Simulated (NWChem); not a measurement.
**Ionisation of norbornadiene (C7H8)**

```
C
H 1 1.1058
C 1 1.5440 2 115.97
C 3 1.3477 1 106.96 2 -162.95
H 4 1.0988 3 128.12 1 -176.71
H 3 1.0988 4 128.12 5 0.00
C 1 1.5440 2 115.97 3 127.52
C 7 1.3477 1 106.96 2 162.95
H 7 1.0988 8 128.12 1 -176.71
H 8 1.0988 7 128.12 9 0.00
C 4 1.5440 5 124.83 3 -176.16
H 11 1.1058 4 115.97 5 -20.20
C 1 1.5604 2 117.87 3 -116.24
H 13 1.1092 1 113.22 2 -63.53
H 13 1.1092 14 110.71 1 -128.37
```
Charge 0, spin multiplicity 1.

The numbers come from NWChem runs, not from measurements. The geometry was optimised at PBE/def2-SVP, held to C2v symmetry and with no frequency check, so it may be a saddle point. It is one conformer; others weren't searched.

Basis set: def2-SVP. −ε marks an orbital energy of the parent.

B3LYP has NWChem's definition, with VWN1-RPA local correlation.

**Question.** For the first vertical ionisation energy, −ε(HOMO) of HF gives 8.68 eV and −ε(HOMO) of LDA (SVWN5) gives 5.44 eV. What do −ε(HOMO) of PBE, −ε(HOMO) of B3LYP, −ε(HOMO) of TPSS give?

**Answer.** −ε(HOMO) of PBE: 5.29 eV; −ε(HOMO) of B3LYP: 6.14 eV; −ε(HOMO) of TPSS: 5.30 eV.
